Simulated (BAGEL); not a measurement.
# NEVPT2(10,8)/def2-TZVPPD (density fitting with cc-pvqz-jkfit) run of As2 (SMILES [As]#[As])

Aim: the vertical electron affinity of As2 at NEVPT2(10,8)/def2-TZVPPD (density fitting with cc-pvqz-jkfit), from 2 runs. 

The calculation is run with BAGEL 1.2.2.

4 further runs of the same task are left out: 4 set aside as unsound or not needed.

### 1 Starting point

The species is As2 (2 atoms), meant as a singlet with charge 0. SMILES: `[As]#[As]`. The coordinates come from a PBE0-D4/def2-TZVP relaxation.

Bond lengths: As1–As2 2.089 Å.

### 2 A single-point energy at NEVPT2(10,8)/def2-TZVPPD (density fitting with cc-pvqz-jkfit)

File input.json:

```json
{ "bagel": [

{
  "title": "molecule",
  "basis": "def2-tzvppd.json",
  "df_basis": "cc-pvqz-jkfit",
  "angstrom": true,
  "geometry": [
    { "atom": "As", "xyz": [       0.000000,       0.000000,       0.002480 ] },
    { "atom": "As", "xyz": [       0.000000,       0.000000,       2.091490 ] }
  ]
},

{
  "title": "hf"
},

{
  "title": "casscf",
  "nstate": 1,
  "nact": 8,
  "nclosed": 28,
  "maxiter": 200,
  "natocc": true
},

{
  "title": "nevpt2",
  "nstate": 1,
  "nact": 8,
  "nclosed": 28,
  "maxiter": 200,
  "natocc": true,
  "ncore": 18
},

{
  "title": "print",
  "file": "orbitals.molden",
  "orbitals": true
}

]}
```

The basis set def2-TZVPPD is read from a file made from the Basis Set Exchange's data (not shown).

Run with:

```bash
BAGEL_NUM_THREADS=1 BAGEL input.json > input.out
```

Standard output:

```text
* using 1 threads per process

  ===============================================================
  ===============================================================

  *** Geometry ***

  { "atom" : "As", "xyz" : [      0.000000,      0.000000,      0.004687 ] },
  { "atom" : "As", "xyz" : [      0.000000,      0.000000,      3.952343 ] },

  Number of auxiliary basis functions:      436

  Since a DF basis is specified, we compute 2- and 3-index integrals:
    o Being stored without compression. Storage requirement is 0.041 GB

  Number of basis functions:      108
  Number of electrons      :       66

    * METHOD: MOLECULE                             0.28

  *** RHF ***

  === Nuclear Repulsion ===
   275.8598486458

      * DIIS with orbital gradients will be used.

[... 6 lines left out ...]
    * SCF iteration converged.
[... 1 line left out ...]
    * Permanent dipole moment:
[... 22 lines left out ...]
    * Second-order optimization converged. *
[... 11 lines left out ...]
     * ci vector, state   0, <S^2> = -0.0000
[... 3 lines left out ...]
       222baba.     0.0922439137
       222abab.     0.0922439137
       22.22..2     0.0562984080
       222baab.     0.0527078739
       222abba.     0.0527078739
       22a2ba.b     0.0517546948
       22b2ab.a     0.0517546948
       22ba2.ba     0.0517546948
       22ab2.ab     0.0517546948
       2.2222..     0.0509381572
       2.222.2.     0.0509381572
       222..22.    -0.0503071945

    * METHOD: CASSCF                               5.50

    * freezing 18 orbitals

  === DF-NEVPT2 calculation ===

    * 3-index integral transformation done
    * assembly done

      NEVPT2 correlation energy:   -0.4167618217      0.34

          (+0)     -0.1903383899
          (+0)'    -0.0129830175
          (+1)     -0.0044019241
          (+1)'    -0.0007030586
          (+2)     -0.0002680957
          (-1)     -0.0498802283
          (-1)'    -0.0683439286
          (-2)     -0.0898431789

      NEVPT2 total energy:       -4468.9168551653

    * METHOD: NEVPT2                               8.84

    * METHOD: PRINT                                0.03

  ===============================================================
```

Wall time 16 s (1 thread of Arm Neoverse V1, shared host); peak memory 0.54 GiB.

### 3 The doublet anion at the same level

File input.json:

```json
{ "bagel" : [

{
  "title" : "molecule",
  "basis" : "def2-tzvppd.json",
  "df_basis" : "cc-pvqz-jkfit",
  "angstrom" : true,
  "geometry" : [
    { "atom" : "As", "xyz" : [       0.000000,       0.000000,       0.002480 ] },
    { "atom" : "As", "xyz" : [       0.000000,       0.000000,       2.091490 ] }
  ]
},

{
  "title" : "hf"
},

{
  "title" : "casscf",
  "nstate" : 1,
  "nact" : 8,
  "nclosed" : 28,
  "charge" : -1,
  "nspin" : 1,
  "maxiter" : 200,
  "natocc" : true
},

{
  "title" : "nevpt2",
  "nstate" : 1,
  "nact" : 8,
  "nclosed" : 28,
  "charge" : -1,
  "nspin" : 1,
  "maxiter" : 200,
  "natocc" : true,
  "ncore" : 18
},

{
  "title" : "print",
  "file" : "orbitals.molden",
  "orbitals" : true
}

]}
```

The basis set def2-TZVPPD is read from a file made from the Basis Set Exchange's data (not shown).

Run with:

```bash
BAGEL_NUM_THREADS=1 BAGEL input.json > input.out
```

Standard output:

```text
* using 1 threads per process

  ===============================================================
  ===============================================================

  *** Geometry ***

  { "atom" : "As", "xyz" : [      0.000000,      0.000000,      0.004687 ] },
  { "atom" : "As", "xyz" : [      0.000000,      0.000000,      3.952343 ] },

  Number of auxiliary basis functions:      436

  Since a DF basis is specified, we compute 2- and 3-index integrals:
    o Being stored without compression. Storage requirement is 0.041 GB

  Number of basis functions:      108
  Number of electrons      :       66

    * METHOD: MOLECULE                             0.27

  *** RHF ***

  === Nuclear Repulsion ===
   275.8598486458

      * DIIS with orbital gradients will be used.

[... 6 lines left out ...]
    * SCF iteration converged.
[... 1 line left out ...]
    * Permanent dipole moment:
[... 22 lines left out ...]
    * Second-order optimization converged. *
[... 10 lines left out ...]

     * ci vector, state   0, <S^2> = 0.7500
       22222a..     0.9611090205
       2222.a2.     0.1665362022
       222ab2a.     0.1099042504
       222aa2b.     0.0705862880
       22ba22.a     0.0613250024
       22.22a.2     0.0594263635
       22b2aaba     0.0570183346
       22a2baab     0.0538985841
       2.222a2.     0.0524234126
       22aa22.b    -0.0514949747

    * METHOD: CASSCF                               4.58

    * freezing 18 orbitals

  === DF-NEVPT2 calculation ===

    * 3-index integral transformation done
    * assembly done

      NEVPT2 correlation energy:   -0.4483834440      0.35

          (+0)     -0.1912000172
          (+0)'    -0.0108346561
          (+1)     -0.0039647610
          (+1)'    -0.0003683638
          (+2)     -0.0001589747
          (-1)     -0.0541390186
          (-1)'    -0.0707937204
          (-2)     -0.1169239322

      NEVPT2 total energy:       -4468.9209062359

    * METHOD: NEVPT2                               7.37

    * METHOD: PRINT                                0.03

  ===============================================================
```

Run time: 14 s. Hardware: 1 thread of Arm Neoverse V1, shared host; peak memory 0.53 GiB.

### 4 Outcome

At NEVPT2(10,8)/def2-TZVPPD (density fitting with cc-pvqz-jkfit), 18 core orbitals frozen:

```
                                         quantity           value
                        singlet As2: total energy  -4468.91686 Eh
                      doublet anion: total energy  -4468.92091 Eh
vertical electron affinity (to the doublet anion)        0.110 eV
```

At fixed nuclei the extra electron is bound by 0.11 eV (2.5 kcal/mol).
